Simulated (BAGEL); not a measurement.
# HF/6-31G(d) (density fitting with qzvpp-jkfit, spherical functions) run of C2H4BFN− (SMILES [BH3-]C(F)C#N)

What is the vertical ionisation energy of C2H4BFN− at HF/6-31G* (density fitting with qzvpp-jkfit, spherical functions)? 

Program for the calculation: BAGEL 1.2.2.

## (1) Starting point

C2H4BFN−: 9 atoms, total charge -1, spin state singlet. SMILES: `[BH3-]C(F)C#N`. Geometry: relaxed at GFN2-xTB.

Bond lengths: B1–C2 1.686 Å, C2–F3 1.415 Å, C2–C4 1.420 Å, C4–N5 1.153 Å, B1–H6 1.213 Å, B1–H7 1.209 Å, B1–H8 1.206 Å, C2–H9 1.099 Å. Some angles: B1–C2–F3 113.7°, B1–C2–C4 109.9°, F3–C2–C4 109.3°, C2–C4–N5 177.2°, B1–C2–H9 109.5°, F3–C2–H9 105.0°, C4–C2–H9 109.3°, C2–B1–H6 106.2°, C2–B1–H7 107.1°, C2–B1–H8 110.0°.

## (2) A single-point energy at HF/6-31G(d) (density fitting with qzvpp-jkfit, spherical functions)

Contents of input.json:

```json
{ "bagel": [

{
  "title": "molecule",
  "basis": "6-31gs.json",
  "df_basis": "qzvpp-jkfit",
  "angstrom": "true",
  "geometry": [
    { "atom": "B", "xyz": [      -0.479790,      -0.930760,      -0.336810 ] },
    { "atom": "C", "xyz": [       0.457770,       0.225470,       0.455810 ] },
    { "atom": "F", "xyz": [       1.850390,      -0.003100,       0.350120 ] },
    { "atom": "C", "xyz": [       0.154470,       1.519770,      -0.043480 ] },
    { "atom": "N", "xyz": [      -0.136530,       2.548170,      -0.475450 ] },
    { "atom": "H", "xyz": [      -1.636410,      -0.637310,      -0.116920 ] },
    { "atom": "H", "xyz": [      -0.211420,      -2.003380,       0.152660 ] },
    { "atom": "H", "xyz": [      -0.243940,      -0.911650,      -1.519040 ] },
    { "atom": "H", "xyz": [       0.245470,       0.192800,       1.533130 ] }
  ]
},

{ "title": "hf", "charge": -1 },

{ "title": "print", "file": "orbitals.molden", "orbitals": "true" }

]}
```

The basis set 6-31G* is read from a file made from the Basis Set Exchange's data (not shown).

Command:

```
$ BAGEL_NUM_THREADS=1 BAGEL input.json > input.out
```

What it wrote:

```text
* using 1 threads per process

  ===============================================================
  ===============================================================

  *** Geometry ***

  { "atom" : "B", "xyz" : [     -0.906672,     -1.758881,     -0.636479 ] },
  { "atom" : "C", "xyz" : [      0.865060,      0.426077,      0.861356 ] },
  { "atom" : "F", "xyz" : [      3.496730,     -0.005858,      0.661631 ] },
  { "atom" : "C", "xyz" : [      0.291906,      2.871949,     -0.082165 ] },
  { "atom" : "N", "xyz" : [     -0.258004,      4.815343,     -0.898470 ] },
  { "atom" : "H", "xyz" : [     -3.092367,     -1.204341,     -0.220947 ] },
  { "atom" : "H", "xyz" : [     -0.399526,     -3.785840,      0.288486 ] },
  { "atom" : "H", "xyz" : [     -0.460980,     -1.722769,     -2.870570 ] },
  { "atom" : "H", "xyz" : [      0.463871,      0.364339,      2.897196 ] },

  Number of auxiliary basis functions:      451

  Since a DF basis is specified, we compute 2- and 3-index integrals:
    o Being stored without compression. Storage requirement is 0.022 GB

  Number of basis functions:       78
  Number of electrons      :       37

    * METHOD: MOLECULE                             0.18

  *** RHF ***

  === Nuclear Repulsion ===
   145.6877727513

      * DIIS with orbital gradients will be used.

  === RHF iteration (6-31gs.json) ===
      0       -256.37323441          0.02241615           0.04
      1       -256.50751011          0.01781690           0.04
      2       -256.61610381          0.00253180           0.04
      3       -256.61943611          0.00100448           0.04
      4       -256.61993631          0.00022518           0.04
      5       -256.61996901          0.00009048           0.04
      6       -256.61997512          0.00003254           0.04
      7       -256.61997649          0.00001267           0.04
      8       -256.61997670          0.00000786           0.04
      9       -256.61997676          0.00000431           0.04
     10       -256.61997679          0.00000173           0.04
     11       -256.61997679          0.00000051           0.04
     12       -256.61997679          0.00000020           0.04
     13       -256.61997679          0.00000008           0.04
     14       -256.61997679          0.00000004           0.04
     15       -256.61997679          0.00000002           0.05
     16       -256.61997679          0.00000001           0.04
     17       -256.61997679          0.00000001           0.04
    * SCF iteration converged.

    * Permanent dipole moment:
           (   -0.949561,    -0.811975,    -1.058909) a.u.

    * METHOD: HF                                   0.84

    * METHOD: PRINT                                0.01

  ===============================================================
```

Run time: 1.3 s. Hardware: 1 thread of Arm Neoverse V2, shared host; peak memory 0.099 GiB.

## (3) Doublet neutral C2H4BFN at the same level

Contents of calc.json:

```json
{ "bagel" : [

{
  "title" : "molecule",
  "basis" : "6-31gs.json",
  "df_basis" : "qzvpp-jkfit",
  "angstrom" : true,
  "geometry" : [
    { "atom" : "B", "xyz" : [      -0.479790,      -0.930760,      -0.336810 ] },
    { "atom" : "C", "xyz" : [       0.457770,       0.225470,       0.455810 ] },
    { "atom" : "F", "xyz" : [       1.850390,      -0.003100,       0.350120 ] },
    { "atom" : "C", "xyz" : [       0.154470,       1.519770,      -0.043480 ] },
    { "atom" : "N", "xyz" : [      -0.136530,       2.548170,      -0.475450 ] },
    { "atom" : "H", "xyz" : [      -1.636410,      -0.637310,      -0.116920 ] },
    { "atom" : "H", "xyz" : [      -0.211420,      -2.003380,       0.152660 ] },
    { "atom" : "H", "xyz" : [      -0.243940,      -0.911650,      -1.519040 ] },
    { "atom" : "H", "xyz" : [       0.245470,       0.192800,       1.533130 ] }
  ]
},

{
  "title" : "uhf",
  "nopen" : 1
},

{
  "title" : "print",
  "file" : "orbitals.molden",
  "orbitals" : true
}

]}
```

The basis set 6-31G* is read from a file made from the Basis Set Exchange's data (not shown).

Command:

```
$ BAGEL_NUM_THREADS=1 BAGEL calc.json > calc.out
```

What it wrote:

```text
* using 1 threads per process

  ===============================================================
  ===============================================================

  *** Geometry ***

  { "atom" : "B", "xyz" : [     -0.906672,     -1.758881,     -0.636479 ] },
  { "atom" : "C", "xyz" : [      0.865060,      0.426077,      0.861356 ] },
  { "atom" : "F", "xyz" : [      3.496730,     -0.005858,      0.661631 ] },
  { "atom" : "C", "xyz" : [      0.291906,      2.871949,     -0.082165 ] },
  { "atom" : "N", "xyz" : [     -0.258004,      4.815343,     -0.898470 ] },
  { "atom" : "H", "xyz" : [     -3.092367,     -1.204341,     -0.220947 ] },
  { "atom" : "H", "xyz" : [     -0.399526,     -3.785840,      0.288486 ] },
  { "atom" : "H", "xyz" : [     -0.460980,     -1.722769,     -2.870570 ] },
  { "atom" : "H", "xyz" : [      0.463871,      0.364339,      2.897196 ] },

  Number of auxiliary basis functions:      451

  Since a DF basis is specified, we compute 2- and 3-index integrals:
    o Being stored without compression. Storage requirement is 0.022 GB

  Number of basis functions:       78
  Number of electrons      :       37

    * METHOD: MOLECULE                             0.18

  *** Open-shell HF ***

  === Nuclear Repulsion ===
   145.6877727513

      * DIIS with orbital gradients will be used.

  === UHF iteration (6-31gs.json) ===
      0       -256.16919441          0.04909159           0.09
      1       -256.26508114          0.04502219           0.09
      2       -256.29407301          0.04113638           0.09
      3       -256.44534387          0.00302153           0.09
      4       -256.44824033          0.00171863           0.09
      5       -256.44995602          0.00106196           0.09
      6       -256.45161894          0.00080878           0.11
      7       -256.45305822          0.00065250           0.08
      8       -256.45427704          0.00051249           0.08
      9       -256.45550548          0.00033641           0.08
     10       -256.45593367          0.00020490           0.08
     11       -256.45613619          0.00011883           0.08
     12       -256.45620103          0.00007174           0.08
     13       -256.45625384          0.00004892           0.08
     14       -256.45629093          0.00003758           0.08
     15       -256.45632130          0.00002889           0.08
     16       -256.45634913          0.00002226           0.08
     17       -256.45635998          0.00001602           0.08
     18       -256.45636987          0.00001180           0.08
     19       -256.45637398          0.00000622           0.08
     20       -256.45637540          0.00000350           0.08
     21       -256.45637581          0.00000260           0.08
     22       -256.45637632          0.00000162           0.08
     23       -256.45637647          0.00000138           0.08
     24       -256.45637656          0.00000111           0.08
     25       -256.45637666          0.00000084           0.08
     26       -256.45637670          0.00000058           0.08
     27       -256.45637672          0.00000038           0.08
     28       -256.45637672          0.00000021           0.08
     29       -256.45637672          0.00000013           0.08
     30       -256.45637672          0.00000009           0.08
     31       -256.45637672          0.00000006           0.09
     32       -256.45637672          0.00000004           0.08
     33       -256.45637672          0.00000003           0.08
     34       -256.45637672          0.00000003           0.08
     35       -256.45637672          0.00000002           0.08
     36       -256.45637672          0.00000001           0.08
     37       -256.45637672          0.00000001           0.08
    * SCF iteration converged.

    * S^2 (UHF) is 0.9091

    * Permanent dipole moment:
           (   -0.128957,    -0.065706,    -0.921675) a.u.

    * METHOD: UHF                                  3.33

    * METHOD: PRINT                                0.01

  ===============================================================
```

Run time: 3.9 s. Hardware: 1 thread of Arm Neoverse V2, shared host; peak memory 0.099 GiB.

## (4) Outcome

Level: HF/6-31G* (density fitting with qzvpp-jkfit, spherical functions).

| quantity | value |
| --- | --- |
| singlet C2H4BFN−: total energy | -256.61998 Eh |
| singlet C2H4BFN−: HOMO energy | -6.01 eV |
| singlet C2H4BFN−: LUMO energy | 9.55 eV |
| singlet C2H4BFN−: HOMO–LUMO gap (to an unbound level, set by the basis) | 15.56 eV |
| doublet neutral C2H4BFN: total energy | -256.45638 Eh |
| doublet neutral C2H4BFN: dipole moment | 2.37 D |
| doublet neutral C2H4BFN: ⟨S²⟩ | 0.909 |
| vertical detachment energy (to the doublet neutral) | 4.452 eV |

**Reading.** The vertical ionisation energy comes to 4.45 eV (430 kJ/mol). −ε(HOMO) before ionisation, 6.01 eV, is 1.56 eV above this ionisation energy. ⟨S²⟩ (doublet neutral C2H4BFN) is 0.91 where a pure doublet has 0.75: the reference is spin-contaminated.
